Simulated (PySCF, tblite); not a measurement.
# C₄H₁₅AsSi₂: geometry, infrared bands and NMR shifts

Wanted: the infrared bands and NMR shifts of C₄H₁₅AsSi₂ (`CCC[SiH2]C[SiH2][AsH2]`), by calculation.

Computed with tblite 0.8.0 and PySCF 2.14.0, with density-fitted response routines of our own, on a single molecule in the gas phase. Atoms count from 0, in the outputs and in this text.

## Step 1: The molecule as given

22 atoms, charge 0, multiplicity 1; geometry from: force field or distance geometry start.

Bonds of the start (Å): C0–C1 1.52, C1–C2 1.53, C2–Si3 1.85, Si3–C4 1.87, C4–Si5 1.87, Si5–As6 2.31, C0–H7 1.11, C0–H8 1.12, C0–H9 1.13, C1–H10 1.09, C1–H11 1.11, C2–H12 1.12, C2–H13 1.12, Si3–H14 1.49, Si3–H15 1.45, C4–H16 1.11, C4–H17 1.12, Si5–H18 1.46, Si5–H19 1.47, As6–H20 1.56, As6–H21 1.56.

## Step 2: Relaxing the molecule with GFN2-xTB

Job settings and geometry (Å):

```
{"job": {"kind": "relax", "xc": "GFN2-xTB", "basis": "xTB"}, "charge": 0, "multiplicity": 1}
C     -3.692500    -0.092000     0.252800
C     -2.356500     0.380100    -0.290200
C     -1.333400     0.037700     0.800900
Si     0.391100     0.535700     0.341900
C      1.128600    -0.838400    -0.698500
Si     2.835400    -0.283700    -1.214400
As     4.016700     0.651500     0.537200
H     -4.335400    -0.473500    -0.561500
H     -3.451900    -0.914500     0.968500
H     -4.202000     0.743800     0.808600
H     -2.448100     1.452100    -0.475100
H     -2.188400    -0.216100    -1.214400
H     -1.367000    -1.073300     0.892100
H     -1.658900     0.425200     1.795800
H      1.177600     0.542900     1.604300
H      0.484900     1.825300    -0.305400
H      0.492500    -1.080300    -1.574600
H      1.198800    -1.728700    -0.025600
H      2.751200     0.691100    -2.298900
H      3.574700    -1.475900    -1.659900
H      5.514000     0.258600     0.382700
H      3.458200     0.251200     1.932900
```

Run with:

```sh
OMP_NUM_THREADS=1 python probes_run.py task.json out
```

The driver reads the jobs from task.json and runs them one after another.

The log of the run:

```text
step      E/eV     max force
  0    -598.03855    2.156
  1    -598.28520    1.908
  2    -598.62739    1.154
  3    -598.78670    0.983
  4    -598.97107    0.754
  5    -599.02699    0.612
  6    -599.07493    0.391
  7    -599.09229    0.333
  8    -599.11179    0.298
  9    -599.12573    0.312
 10    -599.14179    0.268
 11    -599.15625    0.300
 12    -599.17076    0.429
 13    -599.18424    0.435
 14    -599.19812    0.325
 15    -599.21158    0.305
 16    -599.22284    0.222
 17    -599.23139    0.182
 18    -599.23845    0.157
 19    -599.24440    0.207
 20    -599.24954    0.192
 21    -599.25441    0.193
 22    -599.25969    0.177
 23    -599.26569    0.190
 24    -599.27119    0.169
 25    -599.27517    0.120
 26    -599.27814    0.134
 27    -599.28073    0.122
 28    -599.28340    0.135
 29    -599.28629    0.140
 30    -599.28935    0.152
 31    -599.29250    0.173
 32    -599.29557    0.159
 33    -599.29858    0.125
 34    -599.30205    0.155
 35    -599.30622    0.195
 36    -599.31023    0.173
 37    -599.31313    0.119
 38    -599.31508    0.086
 39    -599.31673    0.102
 40    -599.31833    0.101
 41    -599.31962    0.088
 42    -599.32062    0.099
 43    -599.32184    0.089
 44    -599.32415    0.137
 45    -599.32576    0.122
 46    -599.32696    0.059
 47    -599.32765    0.047
 48    -599.32836    0.073
 49    -599.32913    0.091
 50    -599.32981    0.067
 51    -599.33031    0.037
 52    -599.33073    0.051
 53    -599.33111    0.059
 54    -599.33141    0.039
 55    -599.33161    0.032
 56    -599.33176    0.025
 57    -599.33195    0.045
 58    -599.33217    0.048
 59    -599.33237    0.031
 60    -599.33253    0.033
 61    -599.33269    0.038
 62    -599.33294    0.066
 63    -599.33332    0.079
 64    -599.33380    0.064
 65    -599.33428    0.050
 66    -599.33475    0.050
 67    -599.33527    0.076
 68    -599.33584    0.079
 69    -599.33638    0.051
 70    -599.33688    0.048
 71    -599.33742    0.058
 72    -599.33799    0.081
 73    -599.33850    0.063
 74    -599.33881    0.046
 75    -599.33902    0.035
 76    -599.33922    0.047
 77    -599.33953    0.053
 78    -599.33975    0.033
 79    -599.33988    0.024
 80    -599.33996    0.021
 81    -599.34009    0.039
 82    -599.34028    0.052
 83    -599.34052    0.049
 84    -599.34075    0.048
 85    -599.34093    0.030
 86    -599.34106    0.030
 87    -599.34117    0.033
 88    -599.34127    0.026
 89    -599.34136    0.030
 90    -599.34147    0.026
 91    -599.34159    0.030
 92    -599.34171    0.031
 93    -599.34182    0.023
 94    -599.34196    0.027
 95    -599.34216    0.051
 96    -599.34244    0.065
 97    -599.34273    0.053
 98    -599.34292    0.022
 99    -599.34303    0.025
100    -599.34314    0.032
101    -599.34327    0.046
102    -599.34342    0.039
103    -599.34354    0.020
104    -599.34361    0.018
105    -599.34367    0.019
106    -599.34374    0.020
107    -599.34382    0.024
108    -599.34388    0.017
109    -599.34394    0.016
110    -599.34400    0.018
111    -599.34406    0.014
112    -599.34412    0.015
113    -599.34418    0.015
114    -599.34424    0.017
115    -599.34430    0.020
116    -599.34438    0.022
117    -599.34448    0.022
118    -599.34457    0.014
119    -599.34466    0.018
120    -599.34473    0.016
121    -599.34477    0.014
122    -599.34482    0.013
123    -599.34488    0.017
124    -599.34496    0.022
125    -599.34503    0.022
126    -599.34508    0.016
127    -599.34511    0.011
128    -599.34513    0.012
129    -599.34516    0.014
130    -599.34520    0.013
131    -599.34523    0.015
132    -599.34527    0.018
133    -599.34532    0.018
134    -599.34538    0.017
135    -599.34544    0.016
136    -599.34549    0.019
137    -599.34554    0.024
138    -599.34558    0.021
139    -599.34563    0.013
140    -599.34566    0.013
141    -599.34571    0.017
142    -599.34577    0.022
143    -599.34584    0.018
144    -599.34591    0.021
145    -599.34597    0.019
146    -599.34604    0.023
147    -599.34613    0.027
148    -599.34622    0.020
149    -599.34630    0.022
150    -599.34635    0.022
151    -599.34641    0.016
152    -599.34647    0.016
153    -599.34652    0.012
154    -599.34655    0.013
155    -599.34658    0.012
156    -599.34660    0.011
157    -599.34663    0.009
```

Relaxation path: (not every step is listed)

```csv
step,energy from step 0 (eV),largest force (eV/Å)
0,0.0000,2.1564
1,-0.2467,1.9079
2,-0.5888,1.1539
3,-0.7482,0.9832
4,-0.9325,0.7537
5,-0.9884,0.6125
6,-1.0364,0.3906
7,-1.0537,0.3327
8,-1.0732,0.2984
22,-1.2211,0.1775
36,-1.2717,0.1726
50,-1.2913,0.0666
64,-1.2953,0.0636
78,-1.3012,0.0334
92,-1.3032,0.0311
106,-1.3052,0.0201
120,-1.3062,0.0164
134,-1.3068,0.0171
148,-1.3077,0.0199
152,-1.3079,0.0159
153,-1.3080,0.0121
154,-1.3080,0.0129
155,-1.3080,0.0123
156,-1.3080,0.0106
157,-1.3081,0.0095
```

Distances of close pairs at the start and the end, largest changes first:

```csv
bond,before (Å),after (Å),change (Å)
As6–H21,1.556,1.502,-0.054
As6–H20,1.556,1.504,-0.052
C2–Si3,1.853,1.904,+0.051
C4–Si5,1.867,1.905,+0.038
C0–H9,1.126,1.088,-0.037
C0–H8,1.117,1.088,-0.028
C4–H17,1.118,1.091,-0.027
Si3–H15,1.446,1.472,+0.026
```

The final coordinates are the input of the step that follows.

## Step 3: Infrared spectrum with GFN2-xTB

Job settings and geometry (Å):

```
{"job": {"kind": "ir", "xc": "GFN2-xTB", "basis": "xTB"}, "charge": 0, "multiplicity": 1}
C     -3.788551    -0.229294     0.101913
C     -2.356922     0.141425    -0.267462
C     -1.450130     0.217908     0.957281
Si     0.341201     0.701631     0.532242
C      1.164724    -0.657557    -0.505061
Si     2.911289    -0.205457    -1.117886
As     4.173504     0.589297     0.661452
H     -4.416098    -0.273333    -0.785822
H     -3.815855    -1.201291     0.590726
H     -4.209265     0.507399     0.783408
H     -2.354734     1.107046    -0.778403
H     -1.965465    -0.600946    -0.966514
H     -1.469386    -0.743933     1.473670
H     -1.864424     0.946789     1.655696
H      1.103053     0.887965     1.783566
H      0.332271     1.967550    -0.218927
H      0.543329    -0.898895    -1.365966
H      1.225319    -1.569184     0.091314
H      2.782099     0.844236    -2.145117
H      3.464081    -1.384022    -1.814931
H      5.466872     0.219907    -0.010324
H      4.172679    -0.748640     1.344296
```

The log of the run:

```text
mode    cm-1     km/mol
  1      14.6      0.02
  2      38.8      0.04
  3      54.2      0.02
  4      64.5      0.04
  5      87.8      0.45
  6      99.7      0.12
  7     145.0      0.30
  8     192.0      1.03
  9     224.7      1.99
 10     234.1      0.05
 11     355.0      2.89
 12     365.2      6.27
 13     397.2     40.60
 14     446.2     35.24
 15     547.0      3.13
 16     577.4      6.11
 17     607.0    121.38
 18     635.8     26.25
 19     655.2     59.98
 20     680.8     54.84
 21     704.6     90.30
 22     731.6    357.30
 23     739.5     79.13
 24     770.1     48.78
 25     783.6    372.96
 26     806.6    309.92
 27     817.7    110.55
 28     845.8     61.83
 29     954.5      3.65
 30    1006.8      0.96
 31    1010.5    174.83
 32    1015.4     29.50
 33    1079.0      6.27
 34    1116.9     43.93
 35    1126.8     88.03
 36    1230.6      1.27
 37    1250.7      4.36
 38    1288.1      0.23
 39    1354.9      6.50
 40    1414.8      0.89
 41    1450.8      0.73
 42    1489.7      0.98
 43    1498.7      0.52
 44    1504.5      2.68
 45    1507.6      0.93
 46    1900.4    791.82
 47    1907.9    520.33
 48    2132.5    391.74
 49    2134.7    288.07
 50    2156.6    276.96
 51    2188.2    417.73
 52    2957.1      0.93
 53    2962.6     16.49
 54    2968.9    106.58
 55    2977.3     22.03
 56    2982.3     35.08
 57    2989.0     32.53
 58    3025.2     59.11
 59    3026.3     58.30
 60    3032.4     34.77
```

Which atoms move in the most intense modes:

```csv
cm⁻¹,km/mol,atoms
732,357.3,"H18 20 %, C4 17 %, H14 14 %, H19 14 %"
784,373.0,"H14 39 %, H15 38 %"
807,309.9,"H18 44 %, H19 43 %"
1900,791.8,H20 95 %
1908,520.3,H21 95 %
2132,391.7,H19 88 %
2135,288.1,H14 92 %
2188,417.7,H15 92 %
```

## Step 4: Nuclear shieldings: PBE0/pcSseg-1

Same as in step 3 but for these lines:

```diff
@@ -1,2 +1,2 @@
-{"job": {"kind": "ir", "xc": "GFN2-xTB", "basis": "xTB"}, "charge": 0, "multiplicity": 1}
+{"job": {"kind": "nmr", "xc": "PBE0", "basis": "pcSseg-1"}, "charge": 0, "multiplicity": 1}
 C     -3.788551    -0.229294     0.101913
```

With the program's defaults for keys left out, this is: GIAO PBE0/pcSseg-1 NMR shielding, non-relativistic, gas phase.

The log of the run:

```text
coarse grid: 77960 points
cycle   1  E = -2975.2654777537  dE = -6.163e-01  |g| = 8.070e-01  |ddm| = 4.087e+00
cycle   2  E = -2975.2455524449  dE =  1.993e-02  |g| = 7.036e-01  |ddm| = 9.220e-01
cycle   3  E = -2975.3324331195  dE = -8.688e-02  |g| = 1.311e-01  |ddm| = 6.539e-01
cycle   4  E = -2975.3369306457  dE = -4.498e-03  |g| = 2.965e-02  |ddm| = 1.611e-01
cycle   5  E = -2975.3371128885  dE = -1.822e-04  |g| = 6.216e-03  |ddm| = 3.180e-02
cycle   6  E = -2975.3371220632  dE = -9.175e-06  |g| = 1.618e-03  |ddm| = 6.963e-03
final grid: 162344 points
cycle   7  E = -2975.3372067151  dE =  2.043e-07  |g| = 1.969e-03  |ddm| = 4.437e-03
cycle   8  E = -2975.3372060071  dE =  7.079e-07  |g| = 2.541e-03  |ddm| = 4.249e-03
cycle   9  E = -2975.3372077623  dE = -1.755e-06  |g| = 1.445e-04  |ddm| = 2.409e-03
cycle  10  E = -2975.3372077671  dE = -4.808e-09  |g| = 2.322e-05  |ddm| = 1.601e-04
cycle  11  E = -2975.3372077672  dE = -1.155e-10  |g| = 4.302e-06  |ddm| = 2.244e-05
converged SCF energy = -2975.3372077672

GIAO shielding tensors (ppm)
atom      isotropic    diamagn.    paramagn.     s11        s22        s33       span
  0 C      165.706     244.011     -78.305    151.142    158.038    187.938     36.796
  1 C      163.941     248.732     -84.791    154.723    164.897    172.203     17.481
  2 C      168.407     255.617     -87.210    158.930    164.187    182.105     23.175
  3 Si     389.997     882.825    -492.828    350.071    392.956    426.963     76.892
  4 C      195.707     260.417     -64.710    186.375    199.361    201.385     15.010
  5 Si     396.978     879.235    -482.257    363.505    386.357    441.072     77.567
  6 As    2008.515    2877.264    -868.749   1850.906   1969.112   2205.528    354.622
  7 H       30.306      26.812       3.494     25.376     27.507     38.035     12.659
  8 H       30.746      28.558       2.187     26.640     29.106     36.491      9.851
  9 H       30.697      27.752       2.946     26.614     28.790     36.689     10.075
 10 H       30.428      32.664      -2.236     24.751     31.063     35.470     10.719
 11 H       30.313      34.143      -3.830     23.916     32.107     34.917     11.001
 12 H       31.194      34.934      -3.740     26.926     30.875     35.783      8.857
 13 H       31.062      33.497      -2.435     26.043     30.384     36.760     10.718
 14 H       27.262      31.655      -4.393     21.577     28.612     31.597     10.020
 15 H       27.648      31.714      -4.066     23.382     27.773     31.789      8.407
 16 H       31.426      35.017      -3.591     24.614     30.238     39.425     14.812
 17 H       31.959      34.421      -2.462     26.616     30.625     38.636     12.020
 18 H       27.248      28.669      -1.421     23.424     25.681     32.640      9.216
 19 H       26.697      28.509      -1.811     21.821     25.215     33.056     11.235
 20 H       29.880      27.260       2.620     22.359     23.682     43.597     21.238
 21 H       30.150      29.356       0.794     22.325     25.760     42.365     20.039
```

Wall time 50 s (1 thread of Intel Xeon Platinum 8488C, shared host); peak memory 1 GiB.

The references, computed at this level on geometries of the same kind, shield at (ppm): 1H TMS 31.72, 13C TMS 186.9, 29Si TMS 349.2, 75As AsH3 1989. Their shielding less the atom's gives the shift. The references are single molecules in the gas phase. Shifts against hydride references such as AlH4− lie on their own scale. Atoms listed in one row are averaged.

```csv
atoms,environment,σ (ppm),δ (ppm)
C1,sp3 CH2,163.9,23.0
C0,methyl carbon,165.7,21.2
C2,sp3 CH2 bonded to Si,168.4,18.5
C4,sp3 CH2 bonded to 2 Si,195.7,-8.8
"H18, H19","hydrogen on a silicon bonded to C, As",26.97,4.74
"H14, H15",hydrogen on a silicon bonded to 2 C,27.45,4.26
"H20, H21",hydrogen on an arsenic bonded to Si,30.01,1.70
"H10, H11",hydrogen on an sp3 CH2,30.37,1.35
"H7, H8, H9",hydrogen on a methyl carbon,30.58,1.13
"H12, H13",hydrogen on an sp3 CH2 bonded to Si,31.13,0.59
"H16, H17",hydrogen on an sp3 CH2 bonded to 2 Si,31.69,0.02
Si3,"silicon bonded to 2 C, 2 H",390.0,-40.8
Si5,"silicon bonded to C, As, 2 H",397.0,-47.8
As6,"arsenic bonded to Si, 2 H",2009,-20
```

The run also stored atomic charges by several schemes (e):

```csv
atoms,Mulliken,IAO,Hirshfeld,ESP fit
C0,-0.25,-0.41,-0.12,-0.45
C1,-0.31,-0.24,-0.07,0.30
C2,-0.53,-0.53,-0.16,-0.27
Si3,0.67,0.75,0.33,0.35
C4,-0.86,-0.82,-0.25,-0.50
Si5,0.56,0.55,0.26,0.44
As6,-0.35,-0.05,0.04,-0.22
```

Mayer bond orders: C0–C1 1.06, C1–C2 1.03, C2–Si3 0.91, Si3–C4 0.90, C4–Si5 0.92, Si5–As6 0.95.

## Step 5: Summary of results

```
                                                              quantity                                         value
                             strongest single infrared mode (GFN2-xTB)                         1900 cm⁻¹, 792 km/mol
                                          zero-point energy (GFN2-xTB)                                104.7 kcal/mol
                                13C shifts against TMS (PBE0/pcSseg-1)                    23.0, 21.2, 18.5, -8.8 ppm
1H shifts against TMS (PBE0/pcSseg-1, means over atoms taken as alike)  4.74, 4.26, 1.70, 1.35, 1.13, 0.59, 0.02 ppm
                               29Si shifts against TMS (PBE0/pcSseg-1)                              -40.8, -47.8 ppm
                              75As shifts against AsH3 (PBE0/pcSseg-1)                                       -20 ppm
```

What this shows: The optimisation took 157 steps and gained 1.308 eV; among the close pairs (by a distance rule), As6–H21 changed most, from 1.556 to 1.502 Å. No mode is imaginary among the 60: a minimum at this level. The strongest single mode, at 1900 cm⁻¹, moves mainly H20. Unscaled tight-binding wavenumbers are off by several per cent, some by more. Its intensities can rank the bands wrongly. At PBE0/pcSseg-1: Shielding is most anisotropic at As6 (span 355 ppm, paramagnetic term -869 ppm). Spin-orbit coupling is left out, which matters for shieldings and couplings at and beside the heavy atoms.
